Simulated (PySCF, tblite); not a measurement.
**C₇H₉O₂PS: geometry, infrared bands and NMR shifts**

Aim: predict the infrared bands and NMR shifts of C₇H₉O₂PS (`C=CC[P@](=O)(O)c1ccsc1`).

Computed with tblite 0.8.0 and PySCF 2.14.0, with density-fitted response routines of our own, on a single molecule in the gas phase. Atoms count from 0, in the outputs and in this text.

## Step 1: Starting geometry

20 atoms, charge 0, multiplicity 1; geometry from: force field or distance geometry start.

Bonds of the start (Å): C0–C1 1.34, C1–C2 1.51, C2–P3 1.79, P3–O4 1.52, P3–O5 1.61, P3–C6 1.80, C6–C7 1.43, C7–C8 1.37, C8–S9 1.71, S9–C10 1.71, C10–C6 1.37, C0–H11 1.08, C0–H12 1.10, C1–H13 1.09, C2–H14 1.10, C2–H15 1.08, O5–H16 0.97, C7–H17 1.08, C8–H18 1.09, C10–H19 1.08.

## Step 2: Optimising the geometry with GFN2-xTB

Job settings and geometry (Å):

```
{"job": {"kind": "relax", "xc": "GFN2-xTB", "basis": "xTB"}, "charge": 0, "multiplicity": 1}
C      2.413800     1.308400    -0.896600
C      2.036900     0.027100    -0.900000
C      1.709400    -0.759900     0.351100
P      0.045300    -1.407900     0.284800
O     -0.362800    -2.260400     1.469900
O     -0.085100    -2.245800    -1.086100
C     -1.157600    -0.070400     0.254600
C     -1.874400     0.387000     1.400500
C     -2.723900     1.418300     1.084400
S     -2.653500     1.838500    -0.570600
C     -1.485000     0.624900    -0.883200
H      2.641300     1.813600    -1.825300
H      2.469300     1.895300     0.028300
H      1.995800    -0.519700    -1.836700
H      1.809700    -0.130300     1.247800
H      2.405400    -1.586000     0.451300
H     -0.923300    -2.732100    -1.126200
H     -1.788600    -0.042200     2.392000
H     -3.395500     1.959100     1.752800
H     -1.082500     0.493000    -1.873800
```

On the command line:

```bash
$ OMP_NUM_THREADS=1 python probes_run.py task.json out
```

One launch serves the whole session: the jobs run in the order shown.

Standard output:

```text
step      E/eV     max force
  0    -911.55170    4.324
  1    -911.69405    2.992
  2    -911.76207    0.522
  3    -911.78044    0.502
  4    -911.80931    0.303
  5    -911.81934    0.237
  6    -911.82904    0.179
  7    -911.83285    0.198
  8    -911.83672    0.153
  9    -911.83996    0.129
 10    -911.84237    0.101
 11    -911.84421    0.117
 12    -911.84644    0.121
 13    -911.84890    0.126
 14    -911.85094    0.095
 15    -911.85248    0.110
 16    -911.85406    0.096
 17    -911.85604    0.110
 18    -911.85817    0.112
 19    -911.86041    0.098
 20    -911.86256    0.165
 21    -911.86504    0.168
 22    -911.86718    0.126
 23    -911.86922    0.075
 24    -911.86990    0.079
 25    -911.87112    0.078
 26    -911.87192    0.074
 27    -911.87276    0.082
 28    -911.87307    0.121
 29    -911.87348    0.036
 30    -911.87376    0.046
 31    -911.87413    0.045
 32    -911.87449    0.049
 33    -911.87494    0.066
 34    -911.87535    0.065
 35    -911.87575    0.045
 36    -911.87603    0.048
 37    -911.87629    0.049
 38    -911.87661    0.043
 39    -911.87698    0.048
 40    -911.87738    0.046
 41    -911.87780    0.082
 42    -911.87825    0.083
 43    -911.87891    0.084
 44    -911.87981    0.086
 45    -911.88057    0.091
 46    -911.88117    0.092
 47    -911.88188    0.088
 48    -911.88261    0.067
 49    -911.88319    0.056
 50    -911.88354    0.043
 51    -911.88383    0.042
 52    -911.88419    0.057
 53    -911.88459    0.071
 54    -911.88491    0.053
 55    -911.88514    0.027
 56    -911.88531    0.038
 57    -911.88548    0.044
 58    -911.88566    0.039
 59    -911.88584    0.029
 60    -911.88602    0.038
 61    -911.88621    0.034
 62    -911.88643    0.039
 63    -911.88668    0.036
 64    -911.88693    0.044
 65    -911.88717    0.053
 66    -911.88742    0.047
 67    -911.88776    0.051
 68    -911.88830    0.051
 69    -911.88886    0.053
 70    -911.88934    0.053
 71    -911.88974    0.052
 72    -911.89012    0.047
 73    -911.89046    0.035
 74    -911.89069    0.032
 75    -911.89081    0.027
 76    -911.89091    0.025
 77    -911.89103    0.029
 78    -911.89117    0.027
 79    -911.89128    0.024
 80    -911.89136    0.021
 81    -911.89145    0.023
 82    -911.89157    0.026
 83    -911.89167    0.023
 84    -911.89177    0.027
 85    -911.89190    0.033
 86    -911.89207    0.044
 87    -911.89226    0.038
 88    -911.89239    0.019
 89    -911.89244    0.018
 90    -911.89249    0.019
 91    -911.89255    0.028
 92    -911.89265    0.030
 93    -911.89274    0.024
 94    -911.89283    0.024
 95    -911.89292    0.024
 96    -911.89305    0.030
 97    -911.89317    0.028
 98    -911.89325    0.020
 99    -911.89330    0.019
100    -911.89336    0.026
101    -911.89346    0.029
102    -911.89358    0.023
103    -911.89363    0.013
104    -911.89366    0.012
105    -911.89369    0.014
106    -911.89373    0.014
107    -911.89377    0.018
108    -911.89381    0.017
109    -911.89383    0.014
110    -911.89386    0.011
111    -911.89388    0.009
```

The steps of the relaxation: (not every step is listed)

| step | energy from step 0 (eV) | largest force (eV/Å) |
| --- | --- | --- |
| 0 | 0.0000 | 4.3241 |
| 1 | -0.1423 | 2.9922 |
| 2 | -0.2104 | 0.5221 |
| 3 | -0.2287 | 0.5018 |
| 4 | -0.2576 | 0.3028 |
| 5 | -0.2676 | 0.2372 |
| 6 | -0.2773 | 0.1788 |
| 7 | -0.2812 | 0.1981 |
| 8 | -0.2850 | 0.1532 |
| 17 | -0.3043 | 0.1096 |
| 26 | -0.3202 | 0.0737 |
| 35 | -0.3241 | 0.0447 |
| 44 | -0.3281 | 0.0861 |
| 53 | -0.3329 | 0.0710 |
| 62 | -0.3347 | 0.0392 |
| 71 | -0.3380 | 0.0516 |
| 80 | -0.3397 | 0.0212 |
| 89 | -0.3407 | 0.0177 |
| 98 | -0.3415 | 0.0203 |
| 106 | -0.3420 | 0.0145 |
| 107 | -0.3421 | 0.0181 |
| 108 | -0.3421 | 0.0168 |
| 109 | -0.3421 | 0.0140 |
| 110 | -0.3422 | 0.0108 |
| 111 | -0.3422 | 0.0093 |

Distances of close pairs at the start and the end, largest changes first:

| bond | before (Å) | after (Å) | change (Å) |
| --- | --- | --- | --- |
| C2–P3 | 1.787 | 1.843 | +0.056 |
| P3–O4 | 1.516 | 1.467 | -0.049 |
| C1–C2 | 1.514 | 1.486 | -0.028 |
| C8–H18 | 1.091 | 1.072 | -0.019 |
| C7–C8 | 1.373 | 1.354 | -0.019 |
| C0–H12 | 1.097 | 1.078 | -0.019 |
| C0–C1 | 1.336 | 1.321 | -0.015 |
| C8–S9 | 1.709 | 1.722 | +0.013 |

The next job starts from the end point, and lists it.

## Step 3: Vibrational analysis with GFN2-xTB

Job settings and geometry (Å):

```
{"job": {"kind": "ir", "xc": "GFN2-xTB", "basis": "xTB"}, "charge": 0, "multiplicity": 1}
C      1.997362     1.325832    -0.860233
C      1.960814     0.005570    -0.871365
C      1.714242    -0.827620     0.333756
P     -0.009850    -1.480161     0.341772
O     -0.326343    -2.415345     1.427146
O     -0.132357    -2.182399    -1.108263
C     -1.092518    -0.038963     0.236769
C     -1.825634     0.440103     1.350439
C     -2.552394     1.543233     1.051810
S     -2.352391     2.022368    -0.589858
C     -1.278078     0.719645    -0.878205
H      2.150912     1.899736    -1.758013
H      1.880568     1.888426     0.052213
H      2.071995    -0.540680    -1.797869
H      1.840232    -0.257248     1.255574
H      2.363840    -1.705675     0.366195
H     -0.562296    -3.030645    -0.980716
H     -1.800936    -0.043828     2.309684
H     -3.202017     2.110540     1.687972
H     -0.850300     0.577791    -1.850017
```

Standard output:

```text
mode    cm-1     km/mol
  1      28.4      0.29
  2      55.4      0.63
  3      58.1      0.17
  4      91.9      0.11
  5     113.3      1.08
  6     154.5      5.08
  7     204.8     78.10
  8     233.1      4.83
  9     281.7      2.85
 10     286.7     51.39
 11     352.2     13.46
 12     373.1     13.01
 13     413.5      0.09
 14     422.5     22.22
 15     460.7     74.47
 16     564.5      1.95
 17     605.9     31.63
 18     623.6     46.09
 19     744.5     42.38
 20     748.0      2.86
 21     757.8     13.31
 22     793.4     38.76
 23     812.5    148.54
 24     825.9    158.50
 25     842.3      1.56
 26     863.0     12.55
 27     888.2    103.07
 28     893.8     16.37
 29     900.7     24.06
 30     953.4     13.17
 31    1014.4      8.18
 32    1031.2     33.35
 33    1067.9      2.16
 34    1091.7      5.89
 35    1152.9     13.70
 36    1166.7     15.24
 37    1173.9      2.36
 38    1265.5    300.32
 39    1286.3     19.94
 40    1349.2     35.58
 41    1401.9      4.00
 42    1426.7      4.10
 43    1445.9     67.99
 44    1526.9     21.98
 45    1708.2     13.79
 46    2949.4     12.55
 47    2971.9     12.81
 48    3069.9     15.34
 49    3096.4     21.93
 50    3127.7     35.45
 51    3138.9      1.97
 52    3166.3      4.42
 53    3171.5      0.55
 54    3570.9     78.68
```

Which atoms move in the most intense modes:

| cm⁻¹ | km/mol | atoms |
| --- | --- | --- |
| 205 | 78.1 | H16 41 %, O5 13 % |
| 461 | 74.5 | P3 37 %, O4 15 % |
| 812 | 148.5 | P3 29 %, O5 21 %, C8 14 %, C2 11 % |
| 826 | 158.5 | C8 31 %, P3 15 %, S9 11 % |
| 888 | 103.1 | H16 78 %, O5 14 % |
| 1266 | 300.3 | O4 55 %, P3 35 % |
| 1446 | 68.0 | C6 32 %, C7 25 %, C10 22 %, C8 18 % |
| 3571 | 78.7 | H16 94 % |

## Step 4: NMR shieldings: PBE0/pcSseg-1

Settings changed since step 3:

```diff
@@ -1,2 +1,2 @@
-{"job": {"kind": "ir", "xc": "GFN2-xTB", "basis": "xTB"}, "charge": 0, "multiplicity": 1}
+{"job": {"kind": "nmr", "xc": "PBE0", "basis": "pcSseg-1"}, "charge": 0, "multiplicity": 1}
 C      1.997362     1.325832    -0.860233
```

With the program's defaults for keys left out, this is: GIAO PBE0/pcSseg-1 NMR shielding, non-relativistic, gas phase.

Standard output:

```text
coarse grid: 18608 points
cycle   1  E = -1161.0292133691  dE =  2.223e+00  |g| = 1.083e+00  |ddm| = 4.501e+00
cycle   2  E = -1160.5626183964  dE =  4.666e-01  |g| = 1.869e+00  |ddm| = 3.261e+00
cycle   3  E = -1161.2320696133  dE = -6.695e-01  |g| = 3.248e-01  |ddm| = 2.567e+00
cycle   4  E = -1161.2525406842  dE = -2.047e-02  |g| = 8.786e-02  |ddm| = 3.699e-01
cycle   5  E = -1161.2537356205  dE = -1.195e-03  |g| = 3.451e-02  |ddm| = 1.008e-01
cycle   6  E = -1161.2540209994  dE = -2.854e-04  |g| = 9.353e-03  |ddm| = 3.955e-02
cycle   7  E = -1161.2540407504  dE = -1.975e-05  |g| = 3.772e-03  |ddm| = 1.152e-02
cycle   8  E = -1161.2540440774  dE = -3.327e-06  |g| = 6.477e-04  |ddm| = 3.839e-03
final grid: 172896 points
cycle   9  E = -1161.3434194789  dE = -4.134e-05  |g| = 1.346e-02  |ddm| = 4.157e-02
cycle  10  E = -1161.3433538963  dE =  6.558e-05  |g| = 2.188e-02  |ddm| = 3.486e-02
cycle  11  E = -1161.3434586511  dE = -1.048e-04  |g| = 2.935e-03  |ddm| = 2.377e-02
cycle  12  E = -1161.3434605093  dE = -1.858e-06  |g| = 4.012e-04  |ddm| = 2.914e-03
cycle  13  E = -1161.3434605382  dE = -2.896e-08  |g| = 1.896e-04  |ddm| = 5.571e-04
cycle  14  E = -1161.3434605460  dE = -7.719e-09  |g| = 5.708e-05  |ddm| = 2.178e-04
cycle  15  E = -1161.3434605466  dE = -6.639e-10  |g| = 2.409e-05  |ddm| = 6.946e-05
converged SCF energy = -1161.3434605466

GIAO shielding tensors (ppm)
atom      isotropic    diamagn.    paramagn.     s11        s22        s33       span
  0 C       57.530     255.674    -198.144    -57.896     70.320    160.167    218.064
  1 C       48.760     259.431    -210.671    -72.696     53.374    165.601    238.297
  2 C      140.523     257.452    -116.929    119.179    143.829    158.562     39.383
  3 P      292.510     964.566    -672.056    210.011    242.310    425.209    215.198
  4 O      184.149     395.539    -211.391    126.013    149.566    276.866    150.853
  5 O      219.020     391.639    -172.618    157.650    213.811    285.601    127.951
  6 C       51.911     268.836    -216.925     -7.736     27.238    136.231    143.967
  7 C       52.887     249.268    -196.381    -32.083     38.996    151.748    183.830
  8 C       53.998     264.167    -210.169    -32.649     50.853    143.789    176.438
  9 S      260.628    1057.544    -796.915    121.590    282.199    378.097    256.507
 10 C       41.876     255.555    -213.679    -46.629     26.164    146.093    192.723
 11 H       26.300      30.112      -3.811     22.474     26.671     29.756      7.283
 12 H       26.846      32.791      -5.945     21.724     27.169     31.645      9.920
 13 H       25.467      32.162      -6.695     22.294     25.844     28.263      5.969
 14 H       29.300      33.152      -3.851     26.609     28.010     33.282      6.673
 15 H       28.704      29.878      -1.174     25.225     27.334     33.551      8.326
 16 H       28.870      29.441      -0.571     21.929     24.361     40.319     18.391
 17 H       24.158      32.439      -8.282     20.056     24.816     27.600      7.544
 18 H       24.537      30.950      -6.413     21.270     24.864     27.479      6.209
 19 H       24.328      33.565      -9.237     21.482     23.573     27.929      6.446
```

It took 48 s on 1 thread of Arm Neoverse V2, shared host; peak memory 1.1 GiB.

Shifts follow as δ = σ(reference) − σ, with reference shieldings (ppm) from runs at the same level and on the same kind of geometry: ¹H TMS 31.72, ¹³C TMS 186.9, ¹⁷O H2O 336.1, ³¹P H3PO4 318.4, ³³S CS2 504. The references are single molecules in the gas phase, so shifts against H2O, NH3 or PH3 are not on the usual liquid scales.

| atoms | environment | σ (ppm) | δ (ppm) | δ scaled to CDCl3 |
| --- | --- | --- | --- | --- |
| C10 | aromatic CH next to the ring sulfur | 41.9 | 145.0 | 135.2 |
| C1 | alkene CH | 48.8 | 138.2 | 132.9 |
| C6 | substituted aromatic carbon | 51.9 | 135.0 | 129.9 |
| C7 | aromatic CH | 52.9 | 134.0 | 128.9 |
| C8 | aromatic CH next to the ring sulfur | 54.0 | 132.9 | 123.4 |
| C0 | terminal =CH2 carbon | 57.5 | 129.4 | 124.4 |
| C2 | allylic sp3 CH2 bonded to P | 140.5 | 46.4 | 43.4 |
| H17 | hydrogen on an aromatic CH | 24.16 | 7.56 | 7.23 |
| H19 | hydrogen on an aromatic CH next to the ring sulfur | 24.33 | 7.39 | 7.07 |
| H18 | hydrogen on an aromatic CH next to the ring sulfur | 24.54 | 7.18 | 6.87 |
| H13 | hydrogen on an alkene CH | 25.47 | 6.25 | 6.00 |
| H11 | hydrogen on a terminal =CH2 carbon | 26.30 | 5.42 | 5.21 |
| H12 | hydrogen on a terminal =CH2 carbon | 26.85 | 4.87 | 4.70 |
| H15 | hydrogen on an allylic sp3 CH2 bonded to P | 28.70 | 3.01 | 2.95 |
| H16 | hydrogen on an oxygen bonded to P | 28.87 | 2.85 | – |
| H14 | hydrogen on an allylic sp3 CH2 bonded to P | 29.30 | 2.42 | 2.38 |
| P3 | phosphorus bonded to 2 C, 2 O | 292.5 | 25.9 | – |
| O4 | P=O oxygen | 184.1 | 151.9 | – |
| O5 | oxygen bonded to P, H | 219.0 | 117.1 | – |
| S9 | aromatic ring sulfur | 261 | 243 | – |

The scaled column applies a straight-line fit of computed shieldings to shifts measured in CDCl3, with any fitted terms for Cl, Br or S neighbours (root-mean-square error 0.16 ppm for H, 1.9 ppm for C).

Charges from the same density, by scheme (e):

| atoms | Mulliken | IAO | Hirshfeld | ESP fit |
| --- | --- | --- | --- | --- |
| C0 | -0.12 | -0.31 | -0.10 | -0.51 |
| C1 | -0.27 | -0.14 | -0.04 | -0.09 |
| C2 | -0.39 | -0.52 | -0.11 | -0.29 |
| P3 | 1.23 | 1.71 | 0.48 | 0.89 |
| O4 | -0.60 | -0.92 | -0.41 | -0.65 |
| O5 | -0.52 | -0.78 | -0.24 | -0.69 |
| C6 | -0.45 | -0.33 | -0.09 | 0.00 |
| C7 | 0.01 | -0.17 | -0.07 | -0.23 |
| C8 | -0.27 | -0.32 | -0.08 | -0.22 |
| S9 | 0.27 | 0.36 | 0.12 | 0.08 |
| C10 | -0.20 | -0.29 | -0.07 | -0.28 |

Mayer bond orders: C0–C1 1.96, C1–C2 1.02, C2–P3 0.94, P3–O4 1.89, P3–O5 0.99, P3–C6 0.81, C6–C7 1.26, C7–C8 1.59, C8–S9 1.17, S9–C10 1.21, C10–C6 1.53.

Ring of atoms C6, C7, C8, S9, C10: NICS(0) -13.1, NICS(1) -11.8, NICS(1)zz -28.0 ppm.

## Step 5: Results

| quantity | value |
| --- | --- |
| strongest single infrared mode (GFN2-xTB) | 1266 cm⁻¹, 300 km/mol |
| zero-point energy (GFN2-xTB) | 89.7 kcal/mol |
| ¹³C shifts against TMS (PBE0/pcSseg-1) | 145.0, 138.2, 135.0, 134.0, 132.9, 129.4, 46.4 ppm |
| ¹H shifts against TMS (PBE0/pcSseg-1) | 7.56, 7.39, 7.18, 6.25, 5.42, 4.87, 3.01, 2.85, 2.42 ppm |
| ³¹P shifts against H3PO4 (PBE0/pcSseg-1) | 25.9 ppm |
| ¹⁷O shifts against H2O (PBE0/pcSseg-1) | 151.9, 117.1 ppm |
| ³³S shifts against CS2 (PBE0/pcSseg-1) | 243 ppm |

In words: Over 111 steps the energy fell by 0.342 eV; of the bonded pairs, C2–P3 changed most, 1.787 to 1.843 Å. All 54 modes are real, so the xTB geometry is a minimum. The strongest single mode, at 1266 cm⁻¹, moves mainly O4 and P3. GFN2-xTB is a fitted tight-binding method: band positions and strengths are rough. Its intensities can rank the bands wrongly. At PBE0/pcSseg-1: The largest span, 257 ppm, is at S9, where the paramagnetic term is -797 ppm. NICS(1)zz of -28 ppm above the planar ring from C6 marks a diatropic (aromatic) ring current.
